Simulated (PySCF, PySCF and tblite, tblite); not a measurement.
# C3H6FNSSi2: telling isomers apart by computed NMR, part 2 of 3

PySCF and tblite. Atoms count from 0. Earlier steps stand in the parts before.

## (9) Boltzmann average, isomer B: properties at mPW1PW91/pcSseg-1 in acetonitrile

What the job is given:

```
{"job": {"study": "conf", "smiles": "Fc1nc([SiH3])sc1[SiH3]", "search": {"seed": 7235, "n_embed": 45, "ff_keep": 10, "window": 2.5, "nmax": 4, "temps": [250, 298.15, 350], "t_ref": 298.15, "order": 0.002}, "level": {"nmr": {"xc": "mPW1PW91", "basis": "pcSseg-1", "solvent": "acetonitrile"}, "sp": {"xc": "B3LYP", "basis": "def2-SVP", "solvent": "acetonitrile"}}, "kind": "conf"}, "charge": 0, "multiplicity": 1}
F     -1.276542    -0.738466    -2.195547
C     -0.572105    -0.377609    -1.119950
N      0.766000    -0.418860    -1.181626
C      1.308320    -0.043187    -0.072095
Si     3.166289     0.027101     0.215408
S      0.126270     0.395638     1.146287
C     -1.153587     0.034357     0.047067
Si    -2.971107     0.210864     0.479882
H      3.464589    -0.854236     1.346324
H      3.806414    -0.408601    -1.017593
H      3.499476     1.409829     0.564132
H     -3.731244    -0.184254    -0.699893
H     -3.200087     1.610644     0.841510
H     -3.233365    -0.663693     1.623927
```

Output:

```text
conformer  sym    E(xTB)   E(DFT)   G(298.15 K)  weight  dipole/D
    1     Cs      0.000    0.000    0.000   1.0000    2.756

mean shielding (ppm) by class
class atoms           250 K   298.15 K      350 K
  0 F  0            287.196    287.196    287.196
  1 C  1             10.123     10.123     10.123
  2 N  2            -81.634    -81.634    -81.634
  3 C  3              7.218      7.218      7.218
  4 Si 4            420.564    420.564    420.564
  5 S  5            130.117    130.117    130.117
  6 C  6             70.757     70.757     70.757
  7 Si 7            433.717    433.717    433.717
  8 H  8,9,10        27.079     27.079     27.079
  9 H  11,12,13      27.141     27.141     27.141
```

The search (ETKDG and KDG, MMFF94s, GFN2-xTB) embedded 45 structures, kept 1 distinct ones after the force field and 1 after xTB; 1 was carried on (window 2.5 kcal/mol at the search's own energies). Energies: B3LYP/def2-SVP in acetonitrile with D3(BJ).

The conformers at 298 K:

```csv
no.,group,mirror pair,ΔE xTB,ΔE DFT,ΔG,weight (%),μ (D),"A, B, C (GHz)"
1,Cs,no,0.00,0.00,0.00,100.0,2.76,"2.44, 0.73, 0.57"
```

Energies in kcal/mol. ΔG holds xTB vibrations and rotation, symmetry numbers and mirror pairs.

Shifts against references run at the same level (13C TMS 187.0, 1H TMS 31.74, 29Si TMS 347.7 ppm of shielding), by class of atoms, at 298 K:

```csv
atoms,environment,average
C3,substituted aromatic carbon next to a ring nitrogen,179.8
C1,aromatic carbon bearing fluorine,176.9
C6,substituted aromatic carbon next to the ring sulfur,116.2
"H8, H9, H10",hydrogen on a silicon bonded to C,4.66
"H11, H12, H13",hydrogen on a silicon bonded to C,4.60
F0,aryl fluorine,287.2 (σ)
N2,pyridine-type nitrogen of an azole,-81.6 (σ)
Si4,"silicon bonded to C, 3 H",-72.9
Si7,"silicon bonded to C, 3 H",-86.0
S5,aromatic ring sulfur,130 (σ)
```

## (10) GFN2-xTB relaxation, isomer C, conformer 1

What the job is given:

```
{"job": {"xc": "GFN2-xTB", "basis": "xTB", "kind": "relax"}, "charge": 0, "multiplicity": 1}
F     -1.939900     2.238600     0.045300
C     -0.903300     1.409500     0.034800
S      0.728700     1.912000     0.162200
C      1.212900     0.281000     0.068400
Si     2.982000    -0.172600     0.144300
N      0.245600    -0.621900    -0.032100
C     -0.973500     0.039800    -0.052000
Si    -2.611100    -0.859800    -0.185000
H      3.206700    -1.644100     0.053500
H      3.601500     0.306200     1.406500
H      3.722600     0.460800    -0.989300
H     -3.480000    -0.585800     0.993700
H     -2.440900    -2.336900    -0.266000
H     -3.351900    -0.427400    -1.406600
```

Output:

```text
step      E/eV     max force
  0    -648.14907    2.879
  1    -648.34605    1.304
  2    -648.40363    0.694
  3    -648.41738    0.212
  4    -648.41990    0.185
  5    -648.42423    0.146
  6    -648.42641    0.167
  7    -648.42856    0.120
  8    -648.43012    0.114
  9    -648.43204    0.109
 10    -648.43392    0.108
 11    -648.43535    0.070
 12    -648.43610    0.052
 13    -648.43653    0.054
 14    -648.43691    0.059
 15    -648.43732    0.058
 16    -648.43784    0.057
 17    -648.43853    0.065
 18    -648.43932    0.078
 19    -648.44001    0.065
 20    -648.44054    0.060
 21    -648.44106    0.062
 22    -648.44177    0.081
 23    -648.44274    0.105
 24    -648.44381    0.093
 25    -648.44474    0.069
 26    -648.44546    0.068
 27    -648.44606    0.062
 28    -648.44651    0.067
 29    -648.44674    0.042
 30    -648.44684    0.022
 31    -648.44684    0.022
 32    -648.44688    0.017
 33    -648.44696    0.017
 34    -648.44699    0.015
 35    -648.44703    0.014
 36    -648.44706    0.014
 37    -648.44709    0.016
 38    -648.44711    0.013
 39    -648.44713    0.010
 40    -648.44713    0.007
 41    -648.44714    0.009
 42    -648.44715    0.011
 43    -648.44716    0.011
 44    -648.44717    0.009
 45    -648.44718    0.008
 46    -648.44718    0.007
 47    -648.44719    0.006
 48    -648.44719    0.004
 49    -648.44720    0.004
```

Gain 0.298 eV; displacement 0.11 Å root mean square.

## (11) Shieldings, isomer C, conformer 1: mPW1PW91/pcSseg-1 in acetonitrile

What the job is given:

```
{"job": {"xc": "mPW1PW91", "basis": "pcSseg-1", "solvent": "acetonitrile", "kind": "nmr", "pop": false}, "charge": 0, "multiplicity": 1}
F     -1.929133     2.311168     0.047754
C     -0.916336     1.446070     0.043949
S      0.719408     1.994480     0.161259
C      1.194478     0.296335     0.077665
Si     2.999141    -0.233677     0.134890
N      0.201532    -0.509159    -0.023630
C     -1.015008     0.091148    -0.046733
Si    -2.597828    -0.918299    -0.191011
H      3.012018    -1.687394     0.041286
H      3.563323     0.251098     1.396163
H      3.684454     0.405651    -0.990093
H     -3.421107    -0.639203     0.987492
H     -2.196632    -2.318453    -0.257807
H     -3.298989    -0.490238    -1.403352
```

Output:

```text
coarse grid: 14000 points
cycle   1  E = -1249.4691115031  dE =  1.176e+00  |g| = 5.066e-01  |ddm| = 3.722e+00
cycle   2  E = -1249.3955799938  dE =  7.353e-02  |g| = 7.875e-01  |ddm| = 9.389e-01
cycle   3  E = -1249.5193153261  dE = -1.237e-01  |g| = 8.256e-02  |ddm| = 6.361e-01
cycle   4  E = -1249.5204457899  dE = -1.130e-03  |g| = 4.826e-02  |ddm| = 1.120e-01
cycle   5  E = -1249.5208904763  dE = -4.447e-04  |g| = 9.310e-03  |ddm| = 4.657e-02
cycle   6  E = -1249.5209051172  dE = -1.464e-05  |g| = 2.877e-03  |ddm| = 1.034e-02
cycle   7  E = -1249.5209069152  dE = -1.798e-06  |g| = 1.078e-03  |ddm| = 3.505e-03
final grid: 124056 points
cycle   8  E = -1249.5720684741  dE = -1.871e-05  |g| = 5.753e-03  |ddm| = 2.287e-02
cycle   9  E = -1249.5720542972  dE =  1.418e-05  |g| = 9.590e-03  |ddm| = 1.430e-02
cycle  10  E = -1249.5720763920  dE = -2.209e-05  |g| = 8.738e-04  |ddm| = 8.985e-03
cycle  11  E = -1249.5720765467  dE = -1.548e-07  |g| = 2.476e-04  |ddm| = 8.175e-04
cycle  12  E = -1249.5720765599  dE = -1.320e-08  |g| = 6.110e-05  |ddm| = 2.135e-04
cycle  13  E = -1249.5720765605  dE = -6.169e-10  |g| = 2.472e-05  |ddm| = 5.762e-05
converged SCF energy = -1249.5720765605

GIAO shielding tensors (ppm)
atom      isotropic    diamagn.    paramagn.     s11        s22        s33       span
  0 F      312.707     472.186    -159.479    212.174    282.636    443.310    231.136
  1 C       -4.025     260.375    -264.400    -76.745     29.929     34.740    111.486
  2 S      195.403    1057.686    -862.283    -89.029    257.020    418.218    507.247
  3 C       23.444     261.086    -237.641    -31.616      9.245     92.703    124.319
  4 Si     420.554     879.946    -459.392    391.419    418.036    452.207     60.788
  5 N     -119.782     331.069    -450.851   -410.607   -147.106    198.367    608.974
  6 C       53.093     257.664    -204.570    -12.738     52.518    119.500    132.238
  7 Si     429.003     880.129    -451.126    404.975    430.038    451.995     47.020
  8 H       27.298      28.463      -1.166     23.535     26.369     31.989      8.454
  9 H       27.136      28.176      -1.041     23.621     25.802     31.984      8.363
 10 H       27.137      28.178      -1.041     23.619     25.808     31.984      8.365
 11 H       27.155      28.371      -1.216     23.641     25.802     32.023      8.382
 12 H       27.186      28.800      -1.614     23.241     26.316     32.001      8.760
 13 H       27.154      28.367      -1.214     23.641     25.795     32.024      8.383
```

It took 1.7 min on 1 thread of Intel Xeon at 2.50GHz, shared host; peak memory 0.97 GiB.

This run: HOMO -7.32 eV, LUMO -1.30 eV; dipole 1.40 D.

## (12) Single-point energy, isomer C, conformer 1: B3LYP/def2-SVP in acetonitrile

Changed since step 11:

```diff
@@ -1,2 +1,2 @@
-{"job": {"xc": "mPW1PW91", "basis": "pcSseg-1", "solvent": "acetonitrile", "kind": "nmr", "pop": false}, "charge": 0, "multiplicity": 1}
+{"job": {"xc": "B3LYP", "basis": "def2-SVP", "solvent": "acetonitrile", "kind": "sp"}, "charge": 0, "multiplicity": 1}
 F     -1.929133     2.311168     0.047754
```

Output:

```text
coarse grid: 14000 points
cycle   1  E = -1248.9959766115  dE =  1.088e+00  |g| = 5.421e-01  |ddm| = 4.160e+00
cycle   2  E = -1248.8857956583  dE =  1.102e-01  |g| = 8.944e-01  |ddm| = 1.321e+00
cycle   3  E = -1249.0550075959  dE = -1.692e-01  |g| = 9.816e-02  |ddm| = 8.935e-01
cycle   4  E = -1249.0567923646  dE = -1.785e-03  |g| = 5.518e-02  |ddm| = 1.585e-01
cycle   5  E = -1249.0573912039  dE = -5.988e-04  |g| = 9.464e-03  |ddm| = 6.045e-02
cycle   6  E = -1249.0574080354  dE = -1.683e-05  |g| = 4.037e-03  |ddm| = 1.354e-02
cycle   7  E = -1249.0574120375  dE = -4.002e-06  |g| = 1.260e-03  |ddm| = 5.388e-03
final grid: 124056 points
cycle   8  E = -1249.2066969349  dE = -1.558e-05  |g| = 4.675e-03  |ddm| = 2.115e-02
cycle   9  E = -1249.2066850467  dE =  1.189e-05  |g| = 8.540e-03  |ddm| = 1.297e-02
cycle  10  E = -1249.2067019435  dE = -1.690e-05  |g| = 6.656e-04  |ddm| = 8.595e-03
cycle  11  E = -1249.2067020427  dE = -9.915e-08  |g| = 2.007e-04  |ddm| = 7.565e-04
cycle  12  E = -1249.2067020506  dE = -7.904e-09  |g| = 4.533e-05  |ddm| = 2.155e-04
cycle  13  E = -1249.2067020511  dE = -5.198e-10  |g| = 1.356e-05  |ddm| = 6.890e-05
converged SCF energy = -1249.2067020511
```

Run time: 31 s. Hardware: 1 thread of Intel Xeon at 2.50GHz, shared host; peak memory 0.66 GiB.

In short: HOMO -6.92 eV, LUMO -1.25 eV; dipole 1.32 D.

## (13) Boltzmann average, isomer C: properties at mPW1PW91/pcSseg-1 in acetonitrile

What the job is given:

```
{"job": {"study": "conf", "smiles": "Fc1sc([SiH3])nc1[SiH3]", "search": {"seed": 7235, "n_embed": 45, "ff_keep": 10, "window": 2.5, "nmax": 4, "temps": [250, 298.15, 350], "t_ref": 298.15, "order": 0.002}, "level": {"nmr": {"xc": "mPW1PW91", "basis": "pcSseg-1", "solvent": "acetonitrile"}, "sp": {"xc": "B3LYP", "basis": "def2-SVP", "solvent": "acetonitrile"}}, "kind": "conf"}, "charge": 0, "multiplicity": 1}
F     -1.929133     2.311168     0.047754
C     -0.916336     1.446070     0.043949
S      0.719408     1.994480     0.161259
C      1.194478     0.296335     0.077665
Si     2.999141    -0.233677     0.134890
N      0.201532    -0.509159    -0.023630
C     -1.015008     0.091148    -0.046733
Si    -2.597828    -0.918299    -0.191011
H      3.012018    -1.687394     0.041286
H      3.563323     0.251098     1.396163
H      3.684454     0.405651    -0.990093
H     -3.421107    -0.639203     0.987492
H     -2.196632    -2.318453    -0.257807
H     -3.298989    -0.490238    -1.403352
```

Output:

```text
conformer  sym    E(xTB)   E(DFT)   G(298.15 K)  weight  dipole/D
    1     Cs      0.000    0.000    0.000   1.0000    1.322

mean shielding (ppm) by class
class atoms           250 K   298.15 K      350 K
  0 F  0            312.707    312.707    312.707
  1 C  1             -4.025     -4.025     -4.025
  2 S  2            195.403    195.403    195.403
  3 C  3             23.444     23.444     23.444
  4 Si 4            420.554    420.554    420.554
  5 N  5           -119.782   -119.782   -119.782
  6 C  6             53.093     53.093     53.093
  7 Si 7            429.003    429.003    429.003
  8 H  8,9,10         27.19      27.19      27.19
  9 H  11,12,13      27.165     27.165     27.165
```

The search (ETKDG and KDG, MMFF94s, GFN2-xTB) embedded 45 structures, kept 1 distinct ones after the force field and 1 after xTB; 1 was carried on (window 2.5 kcal/mol at the search's own energies). Energies: B3LYP/def2-SVP in acetonitrile with D3(BJ).

Conformer by conformer (298 K):

```csv
no.,group,mirror pair,ΔE xTB,ΔE DFT,ΔG,weight (%),μ (D),"A, B, C (GHz)"
1,Cs,no,0.00,0.00,0.00,100.0,1.32,"1.99, 0.79, 0.57"
```

Energies in kcal/mol. ΔG holds xTB vibrations and rotation, symmetry numbers and mirror pairs.

Shifts against references run at the same level (13C TMS 187.0, 1H TMS 31.74, 29Si TMS 347.7 ppm of shielding), by class of atoms, at 298 K:

```
        atoms                                          environment     average
           C1                     aromatic carbon bearing fluorine       191.0
           C3  substituted aromatic carbon next to a ring nitrogen       163.5
           C6  substituted aromatic carbon next to a ring nitrogen       133.9
H11, H12, H13                    hydrogen on a silicon bonded to C        4.57
  H8, H9, H10                    hydrogen on a silicon bonded to C        4.55
           F0                                        aryl fluorine   312.7 (σ)
           S2                                 aromatic ring sulfur     195 (σ)
          Si4                             silicon bonded to C, 3 H       -72.9
          Si7                             silicon bonded to C, 3 H       -81.3
           N5                   pyridine-type nitrogen of an azole  -119.8 (σ)
```

## (14) Shieldings, isomer C, conformer 1: HCTH407/def2-SVP

Changed since step 12:

```diff
@@ -1,2 +1,2 @@
-{"job": {"xc": "B3LYP", "basis": "def2-SVP", "solvent": "acetonitrile", "kind": "sp"}, "charge": 0, "multiplicity": 1}
+{"job": {"xc": "HCTH407", "basis": "def2-SVP", "kind": "nmr", "pop": false}, "charge": 0, "multiplicity": 1}
 F     -1.929133     2.311168     0.047754
```

Output:

```text
coarse grid: 14000 points
cycle   1  E = -1248.9755605197  dE =  9.581e-01  |g| = 6.026e-01  |ddm| = 4.228e+00
cycle   2  E = -1248.5450350116  dE =  4.305e-01  |g| = 1.442e+00  |ddm| = 2.373e+00
cycle   3  E = -1249.0279129496  dE = -4.829e-01  |g| = 3.265e-01  |ddm| = 2.046e+00
cycle   4  E = -1249.0531763778  dE = -2.526e-02  |g| = 1.055e-01  |ddm| = 5.107e-01
cycle   5  E = -1249.0552955241  dE = -2.119e-03  |g| = 3.651e-02  |ddm| = 1.312e-01
cycle   6  E = -1249.0555728427  dE = -2.773e-04  |g| = 1.468e-02  |ddm| = 5.381e-02
cycle   7  E = -1249.0556232381  dE = -5.040e-05  |g| = 6.603e-03  |ddm| = 2.415e-02
cycle   8  E = -1249.0556355584  dE = -1.232e-05  |g| = 1.177e-03  |ddm| = 8.033e-03
cycle   9  E = -1249.0556358691  dE = -3.108e-07  |g| = 3.641e-04  |ddm| = 1.586e-03
final grid: 124056 points
cycle  10  E = -1249.2098508765  dE = -2.357e-05  |g| = 9.062e-03  |ddm| = 4.243e-02
cycle  11  E = -1249.2097833601  dE =  6.752e-05  |g| = 1.977e-02  |ddm| = 3.169e-02
cycle  12  E = -1249.2098629369  dE = -7.958e-05  |g| = 3.413e-03  |ddm| = 2.467e-02
cycle  13  E = -1249.2098661658  dE = -3.229e-06  |g| = 3.995e-04  |ddm| = 4.092e-03
cycle  14  E = -1249.2098662034  dE = -3.754e-08  |g| = 1.477e-04  |ddm| = 6.403e-04
cycle  15  E = -1249.2098662073  dE = -3.874e-09  |g| = 7.664e-05  |ddm| = 1.937e-04
cycle  16  E = -1249.2098662087  dE = -1.438e-09  |g| = 1.994e-05  |ddm| = 9.713e-05
cycle  17  E = -1249.2098662088  dE = -1.071e-10  |g| = 5.979e-06  |ddm| = 3.169e-05
converged SCF energy = -1249.2098662088

GIAO shielding tensors (ppm)
atom      isotropic    diamagn.    paramagn.     s11        s22        s33       span
  0 F      306.479     466.714    -160.235    206.882    270.109    442.446    235.564
  1 C       15.893     260.138    -244.245    -37.390     40.621     44.448     81.838
  2 S      277.495    1058.723    -781.227     39.184    319.834    473.468    434.283
  3 C       47.764     260.262    -212.499      4.355     37.691    101.245     96.890
  4 Si     474.368     881.641    -407.274    440.983    475.786    506.333     65.350
  5 N      -79.171     325.525    -404.697   -347.968    -96.657    207.111    555.080
  6 C       71.382     257.706    -186.324     16.167     68.943    129.036    112.869
  7 Si     482.717     881.848    -399.131    456.533    486.019    505.598     49.065
  8 H       27.425      29.221      -1.796     23.998     26.274     32.002      8.004
  9 H       27.261      29.156      -1.895     23.889     26.051     31.844      7.955
 10 H       27.262      29.157      -1.895     23.887     26.056     31.843      7.957
 11 H       27.219      29.114      -1.894     23.847     25.897     31.914      8.067
 12 H       27.254      29.422      -2.167     23.558     26.305     31.901      8.343
 13 H       27.219      29.112      -1.892     23.849     25.893     31.916      8.067
```

Wall time 1.8 min (1 thread of Intel Xeon at 2.50GHz, shared host); peak memory 0.65 GiB.

In short: HOMO -6.28 eV, LUMO -2.10 eV; dipole 0.77 D.

## (15) Single-point energy, isomer C, conformer 1: r2SCAN/cc-pVDZ

Changed since step 14:

```diff
@@ -1,2 +1,2 @@
-{"job": {"xc": "HCTH407", "basis": "def2-SVP", "kind": "nmr", "pop": false}, "charge": 0, "multiplicity": 1}
+{"job": {"xc": "r2SCAN", "basis": "cc-pVDZ", "kind": "sp"}, "charge": 0, "multiplicity": 1}
 F     -1.929133     2.311168     0.047754
```

Output:

```text
coarse grid: 59936 points
cycle   1  E = -1249.3956952973  dE =  1.070e+00  |g| = 5.346e-01  |ddm| = 7.325e+00
cycle   2  E = -1249.0887704707  dE =  3.069e-01  |g| = 1.210e+00  |ddm| = 2.440e+00
cycle   3  E = -1249.4411859923  dE = -3.524e-01  |g| = 2.534e-01  |ddm| = 1.889e+00
cycle   4  E = -1249.4564082445  dE = -1.522e-02  |g| = 8.043e-02  |ddm| = 4.595e-01
cycle   5  E = -1249.4575598225  dE = -1.152e-03  |g| = 2.547e-02  |ddm| = 1.300e-01
cycle   6  E = -1249.4577006291  dE = -1.408e-04  |g| = 1.029e-02  |ddm| = 5.623e-02
cycle   7  E = -1249.4577251956  dE = -2.457e-05  |g| = 4.565e-03  |ddm| = 2.138e-02
cycle   8  E = -1249.4577311113  dE = -5.916e-06  |g| = 7.654e-04  |ddm| = 7.764e-03
final grid: 124056 points
cycle   9  E = -1249.4577950511  dE = -1.618e-06  |g| = 1.778e-03  |ddm| = 1.351e-02
cycle  10  E = -1249.4577930540  dE =  1.997e-06  |g| = 3.313e-03  |ddm| = 7.795e-03
cycle  11  E = -1249.4577957190  dE = -2.665e-06  |g| = 5.832e-04  |ddm| = 5.206e-03
cycle  12  E = -1249.4577958076  dE = -8.856e-08  |g| = 2.026e-04  |ddm| = 1.219e-03
cycle  13  E = -1249.4577958192  dE = -1.156e-08  |g| = 3.189e-05  |ddm| = 3.655e-04
cycle  14  E = -1249.4577958194  dE = -2.735e-10  |g| = 1.277e-05  |ddm| = 7.558e-05
converged SCF energy = -1249.4577958194
```

Wall time 89 s (1 thread of Intel Xeon at 2.50GHz, shared host); peak memory 0.5 GiB.

In short: HOMO -6.26 eV, LUMO -1.84 eV; dipole 0.74 D.

## (16) Boltzmann average, isomer C: properties at HCTH407/def2-SVP

What the job is given:

```
{"job": {"study": "conf", "smiles": "Fc1sc([SiH3])nc1[SiH3]", "search": {"seed": 7235, "n_embed": 45, "ff_keep": 10, "window": 2.5, "nmax": 4, "temps": [250, 298.15, 350], "t_ref": 298.15, "order": 0.002}, "level": {"nmr": {"xc": "HCTH407", "basis": "def2-SVP"}, "sp": {"xc": "r2SCAN", "basis": "cc-pVDZ"}, "change": "HCTH407/def2-SVP; energies r2SCAN/cc-pVDZ"}, "kind": "conf"}, "charge": 0, "multiplicity": 1}
F     -1.929133     2.311168     0.047754
C     -0.916336     1.446070     0.043949
S      0.719408     1.994480     0.161259
C      1.194478     0.296335     0.077665
Si     2.999141    -0.233677     0.134890
N      0.201532    -0.509159    -0.023630
C     -1.015008     0.091148    -0.046733
Si    -2.597828    -0.918299    -0.191011
H      3.012018    -1.687394     0.041286
H      3.563323     0.251098     1.396163
H      3.684454     0.405651    -0.990093
H     -3.421107    -0.639203     0.987492
H     -2.196632    -2.318453    -0.257807
H     -3.298989    -0.490238    -1.403352
```

Output:

```text
conformer  sym    E(xTB)   E(DFT)   G(298.15 K)  weight  dipole/D
    1     Cs      0.000    0.000    0.000   1.0000    0.737

mean shielding (ppm) by class
class atoms           250 K   298.15 K      350 K
  0 F  0            306.479    306.479    306.479
  1 C  1             15.893     15.893     15.893
  2 S  2            277.495    277.495    277.495
  3 C  3             47.764     47.764     47.764
  4 Si 4            474.368    474.368    474.368
  5 N  5            -79.171    -79.171    -79.171
  6 C  6             71.382     71.382     71.382
  7 Si 7            482.717    482.717    482.717
  8 H  8,9,10        27.316     27.316     27.316
  9 H  11,12,13      27.231     27.231     27.231
```

Against the first level, at 298 K (shieldings, ppm; largest changes first):

| atoms | mPW1PW91/pcSseg-1 in acetonitrile | HCTH407/def2-SVP | change |
| --- | --- | --- | --- |
| S2 | 195 | 277 | +82 |
| Si4 | 420.6 | 474.4 | +53.8 |
| Si7 | 429.0 | 482.7 | +53.7 |
| N5 | -119.8 | -79.2 | +40.6 |
| C3 | 23.4 | 47.8 | +24.3 |
| C1 | -4.0 | 15.9 | +19.9 |
| C6 | 53.1 | 71.4 | +18.3 |
| F0 | 312.7 | 306.5 | -6.2 |
| H8, H9, H10 | 27.19 | 27.32 | +0.13 |
| H11, H12, H13 | 27.16 | 27.23 | +0.07 |

Weights: from B3LYP/def2-SVP in acetonitrile energies 1: 100 %; from r2SCAN/cc-pVDZ energies 1: 100 % (with a dispersion term where the level has one and the same thermal terms, so they don't follow from the SCF energies alone).

[end of part 2 of 3]
